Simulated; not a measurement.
**Monolayer TaSe2 (1T type, a generated structure): simulated STM**

Aim: relax monolayer TaSe2 (1T type, a generated structure), then simulate its STM images at several biases.

Program: an electronic-structure code. Level of theory: DFT PBE+D3(BJ), scalar-relativistic, plane waves, PAW. These are calculated values, not measurements.

**1. Starting point**

The structure is trigonal, space group P-3m1 (No. 164). The conventional cell has a = 3.927 Å, b = 3.927 Å, c = 20.331 Å, α = 90.00°, β = 90.00°, γ = 120.00°. Ta (site symmetry -3m) has 6 Se at 2.81 Å as nearest neighbours. Se (site symmetry 3m) has 3 Ta at 2.81 Å as nearest neighbours.

Coordinates:

```cif
data_structure
_symmetry_space_group_name_H-M 'P-3m1'
_symmetry_Int_Tables_number 164
_cell_length_a 3.9272
_cell_length_b 3.9272
_cell_length_c 20.3309
_cell_angle_alpha 90.000
_cell_angle_beta 90.000
_cell_angle_gamma 120.000
_cell_volume 271.55
loop_
_atom_site_label
_atom_site_type_symbol
_atom_site_symmetry_multiplicity
_atom_site_Wyckoff_symbol
_atom_site_fract_x
_atom_site_fract_y
_atom_site_fract_z
_atom_site_occupancy
Ta1 Ta 1 b 0.00000 0.00000 0.50000 1
Se1 Se 2 d 0.33333 0.66667 0.58192 1
```

Free-standing sheet.

**2. Relaxing the sheet and its cell in the plane**

input.yaml

```yaml
crystal:
  lattice:
    - [3.9271632, 0.0, 0.0]
    - [-1.9635816, 3.4010231, 0.0]
    - [0.0, 0.0, 20.3308669153]
  atoms:
    - { symbol: Ta, position: [0.0, 0.0, 0.5] }
    - { symbol: Se, position: [0.33333333, 0.66666667, 0.5819164999] }
    - { symbol: Se, position: [0.66666667, 0.33333333, 0.4180835001] }
basis:
  ecutwfc: 420.0
  fft_grid_basis: typed
kpoints:
  mp_grid: { grid: [12, 12, 1] }
hamiltonian:
  xc: pbe
  dispersion: d3bj
  pseudopotentials: { kind: paw }
scf:
  occupations: { method: gaussian, width: 0.05 }
output:
  forces: true
  eigenvalues: true
  stress: true
efield:
  axis: 3
  dipole_correction: true
  ramp_width: 0.04
relax:
  adjacent_minimum: "off"
  f_tol: 0.02
  max_steps: 60
  cell: { fix: [c, alpha, beta], stress_tol: 0.05 }
```

Launch:

```console
$ dft run input.yaml --threads 1 --pin off --max-ram 2211MiB --backend cpu --events-out ev --progress --plain --runs-dir out
```

The log of the run (excerpt; [...] marks lines left out):

```text
Warning: RAYON_NUM_THREADS=1 ignored (pool sized by the plan → 1); use --threads N
[...]
Pseudopotentials: kind: paw
Pseudopotential: Ta, paw, valence charge 13, recommended cutoff 420 eV (normal), Ta.paw
Pseudopotential: Se, paw, valence charge 16, recommended cutoff 420 eV (normal), Se.paw
Functional definition: PBE
[...]
Crystal: 3 atoms, lattice volume = 271.547 Å³
Basis set: ecut = 420 eV, 5383 PW (Γ), exchange–correlation on 54×54×288 points (8 copies of the dense FFT grid, shifted against one another)
Bands: 27, of which v1, the nominal top of the filled ones, is band 23 counted from 1 (22 counted from 0)
Symmetry: 6 space group operations
k-points: 19 of 144 (time reversal used)
[...]
SCF iter   1: F=—  HF=-20872.401506 eV  |F-HF|=—  |Δ(HF+E_count)|=         —  Δρ=1.33e-3  dr2=1.56e-2  ethr=1.77e-3  p=0.000 e·Å  D=3.57e-15 V/Å  ΔV_dip=-0.00 eV  dr2_dipole=1.33e-8  V_vac-E_F(+/−)=5.16/5.16 eV  ⟨swp⟩=7.1  Hψ=2195  notcnv=0
[...]
relax step   1: F+E_penalty+E_count = -20872.40058782 eV  Δ(F+E_penalty+E_count) = +0.000e0 eV  max|allowed force component| = 1.855e0 eV/Å  Δτ_max = 0.0000 Å  P = -4.919 GPa  Ω = 271.547 Å³  fix = [c, alpha, beta]  reactions: c -3.649 GPa  (6 SCF iters, dr2 threshold 1.00e-7 eV, accepted)
[...]
SCF converged after 6 iterations
Free energy (F): -20873.722744 eV
[...]
E sigma→0 (E₀):  -20873.721640 eV
Entropy (-TS):   -0.002209 eV (-0.736 meV/atom)
Fermi energy:    0.507630 eV
Dipole field:    D = -0.000000 V/Å  (p = -0.000000 e·Å, saw-weighted, corrected)
Work function:   Φ+ = 4.6228 eV   Φ− = 4.6228 eV
Levels:          The Fermi level and band energies are counted from a zero that moves with the ramp; work functions are not
[...]
--- Forces (eV/Å), atoms counted from 1 ---
  atom   1  Ta     0.00000000     0.00000000    -0.00000004
  atom   2  Se     0.00000000    -0.00000000    -0.00475707
  atom   3  Se     0.00000000     0.00000000     0.00475709
[...]
--- Stress (GPa, compression-positive) ---
       -0.040274       0.000000       0.000000
        0.000000      -0.040274       0.000000
        0.000000       0.000000      -0.017223
  P = ⅓ Tr σ = -0.0326 GPa (-0.326 kbar)
--- Band table (eV; the first three rows and the last of 19) ---
[... band rows left out ...]
[...]
--- Relaxed structure (6 steps of the walk, 6 accepted, 1 SCFs on fresh bases) ---
  F+E_penalty+E_count = -20873.72274436 eV   max|allowed force component| = 4.757e-3 eV/Å   (the final SCF, on the basis selected at the relaxed cell)
  cell:  # Å, volume = 211.1076 Å³
    - [3.4626507788874847, 3.4380825846847016e-17, 2.45739656097997e-96]
    - [-1.7313253894437424, 2.998743538950535, -5.506306463789467e-97]
    - [1.2721906339434519e-95, 4.053398766028869e-96, 20.3308669153]
  atoms:
    - { symbol: Ta, position: [-4.7518952500265236e-27, 2.484944923576078e-33, 0.4999999999751972] }
    - { symbol: Se, position: [0.33333333333333326, 0.6666666666666665, 0.5816719144921749] }
    - { symbol: Se, position: [0.6666666666666666, 0.33333333333333326, 0.4183280855326281] }
```

Wall time 2.6 min (1 thread of Arm Neoverse N1, shared host); peak memory 0.49 GiB.

The steps of the relaxation:

| step | energy from step 1 (eV/cell) | largest force component (eV/Å) |
| --- | --- | --- |
| 1 | 0.0000 | 1.8550 |
| 2 | -0.7274 | 0.4059 |
| 3 | -1.1688 | 0.3649 |
| 4 | -1.3203 | 0.1278 |
| 5 | -1.3233 | 0.0149 |
| 6 | -1.3234 | 0.0053 |
| 7 | -1.3222 | 0.0048 |

Step 1 is the start. Step 7 repeats the geometry before it on a plane-wave basis chosen anew for that cell, so its energy need not be comparable with the rows above.


|  | before | after | change |
| --- | --- | --- | --- |
| a (Å) | 3.927 | 3.463 | -11.8 % |
| b (Å) | 3.927 | 3.463 | -11.8 % |
| γ (°) | 120.00 | 120.00 | +0.0 % |
| thickness between outer atoms (Å) | 3.331 | 3.321 | -0.3 % |

The cell repeats along c, and a dipole correction in the vacuum removes the field between the copies.

Read from this run: work function 4.62 eV.

**3. The cell for the images**

Clean surface before relaxation. Its planes from the bottom up:

```
plane  atoms per cell  height over the lowest (Å)
    1              Se                        0.00
    2              Ta                        1.66
    3              Se                        3.32
```

**4. Relaxing the atoms**

input.yaml

```yaml
crystal:
  lattice:
    - [3.4626507789, 0.0, 0.0]
    - [-1.7313253894, 2.998743539, 0.0]
    - [0.0, 0.0, 20.320921648]
  atoms:
    - { symbol: Ta, position: [0.0, 0.0, 0.5] }
    - { symbol: Se, position: [0.3333333333, 0.6666666667, 0.5817118856] }
    - { symbol: Se, position: [0.6666666667, 0.3333333333, 0.4182881144] }
basis:
  ecutwfc: 420.0
  fft_grid_basis: typed
kpoints:
  mp_grid: { grid: [9, 9, 1] }
hamiltonian:
  xc: pbe
  dispersion: d3bj
  pseudopotentials: { kind: paw }
scf:
  occupations: { method: gaussian, width: 0.05 }
output:
  forces: true
  eigenvalues: true
efield:
  axis: 3
  dipole_correction: true
  ramp_width: 0.04
relax:
  adjacent_minimum: "off"
  f_tol: 0.04
  max_steps: 40
```

Launch:

```console
$ dft run input.yaml --threads 1 --pin off --max-ram 2211MiB --backend cpu --events-out ev --progress --plain --runs-dir out
```

The log of the run (excerpt; [...] marks lines left out):

```text
Warning: RAYON_NUM_THREADS=1 ignored (pool sized by the plan → 1); use --threads N
[...]
[... 4 set-up lines as earlier in the session ...]
[...]
Crystal: 3 atoms, lattice volume = 211.004 Å³
Basis set: ecut = 420 eV, 4093 PW (Γ), exchange–correlation on 48×48×288 points (8 copies of the dense FFT grid, shifted against one another)
Bands: 27, of which v1, the nominal top of the filled ones, is band 23 counted from 1 (22 counted from 0)
[... 1 set-up line as earlier in the session ...]
k-points: 12 of 81 (time reversal used)
[...]
E sigma→0 (E₀):  -20873.699417 eV
Entropy (-TS):   -0.005501 eV (-1.834 meV/atom)
Fermi energy:    0.461480 eV
Dipole field:    D = -0.000002 V/Å  (p = -0.000003 e·Å, saw-weighted, corrected)
Work function:   Φ+ = 4.6721 eV   Φ− = 4.6721 eV
Levels:          The Fermi level and band energies are counted from a zero that moves with the ramp; work functions are not
[...]
--- Forces (eV/Å), atoms counted from 1 ---
  atom   1  Ta     0.00000000     0.00000000     0.00000016
  atom   2  Se     0.00000000    -0.00000000     0.03746530
  atom   3  Se    -0.00000000     0.00000000    -0.03746374
[...]
--- Band table (eV; the first three rows and the last of 12) ---
[... band rows left out ...]
[...]
--- Relaxed structure (2 steps of the walk, 2 accepted, 0 SCFs on fresh bases) ---
  F+E_penalty+E_count = -20873.70216698 eV   max|allowed force component| = 3.746e-2 eV/Å
  atoms:
    - { symbol: Ta, position: [0.0, 0.0, 0.49999999999999994] }
    - { symbol: Se, position: [0.3333333333333333, 0.6666666666666666, 0.5817118856] }
    - { symbol: Se, position: [0.6666666666666666, 0.33333333333333326, 0.41828811439999997] }
```

Wall time 18 s (1 thread of Arm Neoverse N1, shared host); peak memory 0.4 GiB.

The steps of the relaxation:

| step | E - E(step 1) (eV/cell) | largest force component (eV/Å) |
| --- | --- | --- |
| 1 | 0.0000 | 0.0375 |
| 2 | 0.0000 | 0.0375 |

Step 1 is the start.

Read from this run: work function 4.67 eV.

(Part 1 of 2 ends here.)
